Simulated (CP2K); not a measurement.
# GeH3Br (SMILES [GeH3][Br]): levels of theory compared, part 2 of 2

CP2K 2026.2. Earlier steps stand in the parts before.

## 4. A single-point energy at PBE0/TZV2P-MOLOPT-PBE0-GTH (core potential) (run 3)

molecule.xyz

```xyz
5

Ge     0.139040     0.013690    -0.129150
Br    -1.548450    -0.152490     1.438270
H      0.128210     1.452190    -0.655100
H     -0.172230    -0.995930    -1.238090
H      1.453450    -0.317450     0.584070
```

mol.inp

```
&FORCE_EVAL
    METHOD QS
    &DFT
        BASIS_SET_FILE_NAME BASIS_MOLOPT_UZH
        BASIS_SET_FILE_NAME BASIS_ADMM_UZH
        POTENTIAL_FILE_NAME POTENTIAL_UZH
        CHARGE 0
        MULTIPLICITY 1
        ! Quickstep
        &QS
            METHOD GPW
            EPS_DEFAULT 1.0E-10
        &END QS
        ! real-space grids
        &MGRID
            CUTOFF 400
            REL_CUTOFF 50
            NGRIDS 4
        &END MGRID
        &POISSON
            PERIODIC NONE
            POISSON_SOLVER WAVELET
        &END POISSON
        &SCF
            SCF_GUESS ATOMIC
            EPS_SCF 1.0E-06
            MAX_SCF 80
            ADDED_MOS 3
            &DIAGONALIZATION
                ALGORITHM STANDARD
            &END DIAGONALIZATION
            &MIXING
                METHOD DIRECT_P_MIXING
                ALPHA 0.4
            &END MIXING
        &END SCF
        &XC
            &XC_FUNCTIONAL
                &PBE
                    SCALE_X 0.75
                    SCALE_C 1.0
                &END PBE
            &END XC_FUNCTIONAL
            &HF
                FRACTION 0.25
                &SCREENING
                    EPS_SCHWARZ 1.0E-09
                    SCREEN_ON_INITIAL_P F
                &END SCREENING
                &INTERACTION_POTENTIAL
                    POTENTIAL_TYPE COULOMB
                &END INTERACTION_POTENTIAL
                &MEMORY
                    MAX_MEMORY 1050
                &END MEMORY
            &END HF
        &END XC
        &AUXILIARY_DENSITY_MATRIX_METHOD
            ADMM_TYPE ADMMS
            EXCH_CORRECTION_FUNC PBEX
        &END AUXILIARY_DENSITY_MATRIX_METHOD
        ! extra output
        &PRINT
            &MOMENTS
                PERIODIC F
                REFERENCE COM
                MAX_MOMENT 1
            &END MOMENTS
            &MO ON
                ENERGIES T
                OCCUPATION_NUMBERS T
                NDIGITS 6
                &EACH
                    QS_SCF 0
                &END EACH
                ADD_LAST NUMERIC
            &END MO
            &HIRSHFELD OFF
            &END HIRSHFELD
        &END PRINT
    &END DFT
    ! atoms, cell and kinds
    &SUBSYS
        ! box in angstrom
        &CELL
            ABC [angstrom] 13 13 13
            PERIODIC NONE
        &END CELL
        &TOPOLOGY
            COORD_FILE_NAME molecule.xyz
            COORD_FILE_FORMAT XYZ
            &CENTER_COORDINATES
            &END CENTER_COORDINATES
        &END TOPOLOGY
        &KIND Ge
            BASIS_SET ORB TZV2P-MOLOPT-PBE0-GTH-q4
            BASIS_SET AUX_FIT admm-tzp-q4
            POTENTIAL GTH-PBE0-q4
        &END KIND
        &KIND Br
            BASIS_SET ORB TZV2P-MOLOPT-PBE0-GTH-q7
            BASIS_SET AUX_FIT admm-tzp-q7
            POTENTIAL GTH-PBE0-q7
        &END KIND
        &KIND H
            BASIS_SET ORB TZV2P-MOLOPT-PBE0-GTH-q1
            BASIS_SET AUX_FIT admm-tzp-q1
            POTENTIAL GTH-PBE0-q1
        &END KIND
    &END SUBSYS
&END FORCE_EVAL

&GLOBAL
    PROJECT mol
    RUN_TYPE ENERGY
    PRINT_LEVEL MEDIUM
&END GLOBAL
```

Command:

```sh
$ OMP_NUM_THREADS=1 cp2k.psmp -i mol.inp -o mol.out
```

The program printed:

```text
CP2K| version string:                                       CP2K version 2026.2
[...]
 GLOBAL| Method name                                                        CP2K
[...]
 GLOBAL| Run type                                                         ENERGY
[...]
 DFT| Spin restricted Kohn-Sham (RKS) calculation                            RKS
 DFT| Multiplicity                                                             1
[...]
 DFT| Charge                                                                   0
[...]
 FUNCTIONAL| PBE:
 QS| Method:                                                                 GPW
[...]
 QS| Density cutoff [a.u.]:                                                200.0
[...]
 QS| Relative density cutoff [a.u.]:                                        25.0
[...]
                             - Atoms:                                          5
[...]
                             - Spherical basis functions:                    100
[...]
 Number of electrons:                                                         14
[...]
     1 P_Mix/Diag. 0.40E+00    7.6     1.34809397       -18.4070714926 -1.84E+01
[...]
    13 DIIS/Diag.  0.94E-06    5.8     0.00000097       -19.1683488583 -2.04E-11
  *** SCF run converged in    13 steps ***
[...]
  Overlap energy of the core charge distribution:               0.00000153139779
  Self energy of the core charge distribution:                -40.95753709182173
  Core Hamiltonian energy:                                      9.63185211949379
  Hartree energy:                                              16.96042712336461
  Exchange-correlation energy:                                 -3.70848127078909
  Hartree-Fock Exchange energy:                                -1.09461126999021
  Total energy:                                               -19.16834885834484
[...]
                     Mulliken Population Analysis
 #  Atom  Element  Kind  Atomic population                           Net charge
       1     Ge       1          3.673085                              0.326915
       2     Br       2          7.308468                             -0.308468
       3     H        3          1.006148                             -0.006148
       4     H        3          1.006151                             -0.006151
       5     H        3          1.006149                             -0.006149
 # Total charge                             14.000000                 -0.000000
[...]
  Dipole moment [Debye]
    X=  0.1443567E+01 Y=  0.1421369E+00 Z= -0.1340884E+01  Total=      1.9753626
 ENERGY| Total FORCE_EVAL ( QS ) energy [hartree]            -19.168348858344835
[...]
```

Run time: 80 s. Hardware: 1 thread of Arm Neoverse V1, shared host; peak memory 1.7 GiB.

## 5. A single-point energy at revPBE-D3(BJ)/TZV2P-MOLOPT-PBE-GTH (core potential) (run 4)

gas.inp

```
&GLOBAL
  PROJECT_NAME gas
  RUN_TYPE ENERGY
  PRINT_LEVEL MEDIUM
&END

&FORCE_EVAL
  METHOD Quickstep
  &DFT
    BASIS_SET_FILE_NAME BASIS_MOLOPT_UZH
    POTENTIAL_FILE_NAME POTENTIAL_UZH
    &QS
      METHOD GPW
      EPS_DEFAULT 1.0E-10
    &END
    &MGRID
      CUTOFF 400
      REL_CUTOFF 50
      NGRIDS 4
    &END
    &POISSON
      PERIODIC NONE
      POISSON_SOLVER WAVELET
    &END
    &SCF
      SCF_GUESS ATOMIC
      EPS_SCF 1.0E-06
      MAX_SCF 50
      &OT
        MINIMIZER DIIS
        PRECONDITIONER FULL_SINGLE_INVERSE
      &END
      &OUTER_SCF
        EPS_SCF 1.0E-06
        MAX_SCF 10
      &END
    &END
    &XC
      &XC_FUNCTIONAL
        &PBE
          PARAMETRIZATION REVPBE
        &END
      &END
      &VDW_POTENTIAL
        POTENTIAL_TYPE PAIR_POTENTIAL
        &PAIR_POTENTIAL
          TYPE DFTD3(BJ)
          PARAMETER_FILE_NAME dftd3.dat
          REFERENCE_FUNCTIONAL revPBE
          R_CUTOFF 15
        &END
      &END
    &END
    &PRINT
      &MOMENTS
        PERIODIC F
        REFERENCE COM
        MAX_MOMENT 1
      &END
      &MO_CUBES
        NLUMO 5
        NHOMO -1
        WRITE_CUBE F
      &END
      &HIRSHFELD OFF
      &END
    &END
  &END
  &SUBSYS
    &CELL
      ABC 13 13 13
      PERIODIC NONE
    &END
    &COORD
      Ge     6.686540     6.285560     6.270760
      Br     4.999050     6.119380     7.838180
      H      6.675710     7.724060     5.744810
      H      6.375270     5.275940     5.161820
      H      8.000950     5.954420     6.983980
    &END
    &KIND Ge
      BASIS_SET TZV2P-MOLOPT-PBE-GTH-q4
      POTENTIAL GTH-PBE-q4
    &END
    &KIND Br
      BASIS_SET TZV2P-MOLOPT-PBE-GTH-q7
      POTENTIAL GTH-PBE-q7
    &END
    &KIND H
      BASIS_SET TZV2P-MOLOPT-PBE-GTH-q1
      POTENTIAL GTH-PBE-q1
    &END
  &END
&END
```

Command:

```sh
$ OMP_NUM_THREADS=1 cp2k.psmp gas.inp > gas.out
```

The program printed:

```text
CP2K| version string:                                       CP2K version 2026.2
[...]
 GLOBAL| Method name                                                        CP2K
[...]
 GLOBAL| Run type                                                         ENERGY
[...]
 DFT| Spin restricted Kohn-Sham (RKS) calculation                            RKS
 DFT| Multiplicity                                                             1
[...]
 DFT| Charge                                                                   0
[...]
 FUNCTIONAL| PBE:
[...]
 QS| Method:                                                                 GPW
[...]
 QS| Density cutoff [a.u.]:                                                200.0
[...]
 QS| Relative density cutoff [a.u.]:                                        25.0
[...]
                             - Atoms:                                          5
[...]
                             - Spherical basis functions:                    100
[...]
 Number of electrons:                                                         14
[...]
     1 OT DIIS     0.80E-01    4.3     0.10735999       -18.6568899179 -1.87E+01
[...]
    19 OT DIIS     0.80E-01    3.5     0.00000075       -19.1533034584 -1.80E-10
  *** SCF run converged in    19 steps ***
[...]
  Overlap energy of the core charge distribution:               0.00000215165722
  Self energy of the core charge distribution:                -40.19140728196613
  Core Hamiltonian energy:                                      9.58369132256948
  Hartree energy:                                              16.29886786966093
  Exchange-correlation energy:                                 -4.83714904754606
  Dispersion energy:                                           -0.00730847273237
  Total energy:                                               -19.15330345835693
[...]
                     Mulliken Population Analysis
 #  Atom  Element  Kind  Atomic population                           Net charge
       1     Ge       1          3.342263                              0.657737
       2     Br       2          7.301594                             -0.301594
       3     H        3          1.118713                             -0.118713
       4     H        3          1.118714                             -0.118714
       5     H        3          1.118717                             -0.118717
 # Total charge                             14.000000                  0.000000
[...]
  Dipole moment [Debye]
    X=  0.1307519E+01 Y=  0.1287345E+00 Z= -0.1214511E+01  Total=      1.7891940
[...]
 HOMO - LUMO gap [eV] :    5.374790
 ENERGY| Total FORCE_EVAL ( QS ) energy [hartree]            -19.153303458356930
[...]
```

Wall time 71 s (1 thread of Arm Neoverse V1, shared host); peak memory 1.4 GiB.

## 6. Overview of the runs

| run | level | core potential | scheme | energy (Eh) | dipole moment (D) | HOMO energy (eV) | LUMO energy (eV) | wall time |
| --- | --- | --- | --- | --- | --- | --- | --- | --- |
| 1 | Pade/SZV-MOLOPT-SR-GTH (core potential) | GTH-PADE | GPW | -19.099138 | 3.34 | -5.70 | 0.61 | 99 s |
| 2 | B3LYP/6-31G* (spherical functions) | none | GAPW | -4652.471107 | 2.11 | -7.86 | -0.88 | 58 s |
| 3 | PBE0/TZV2P-MOLOPT-PBE0-GTH (core potential) | GTH-PBE0 | GPW | -19.168349 | 1.98 | -8.21 | -0.73 | 80 s |
| 4 | revPBE-D3(BJ)/TZV2P-MOLOPT-PBE-GTH (core potential) | GTH-PBE | GPW | -19.153303 | 1.79 | -6.90 | -1.52 | 71 s |

## 7. What came out

What follows sums up all 2 parts.

```
                quantity          value
     run 4: total energy   -19.15330 Eh
    run 4: dipole moment         1.79 D
      run 4: HOMO energy       -6.90 eV
      run 4: LUMO energy       -1.52 eV
    run 4: HOMO–LUMO gap        5.37 eV
run 4: dispersion energy  -19.19 kJ/mol
```

**Reading.** The dipole moment (its size) runs from 1.79 D (revPBE-D3(BJ)/TZV2P-MOLOPT-PBE-GTH) to 3.34 D (Pade/SZV-MOLOPT-SR-GTH). The two ends differ in method and basis. The HOMO–LUMO gap runs from 5.37 eV (revPBE-D3(BJ)/TZV2P-MOLOPT-PBE-GTH) to 7.48 eV (PBE0/TZV2P-MOLOPT-PBE0-GTH). Totals of different functionals can't be ranked against each other. Some runs of one species differ in core potentials or relativity; totals across that change don't compare. In run 1 the basis is minimal, so the values are rough. All runs together took 5.1 min, the longest 99 s.
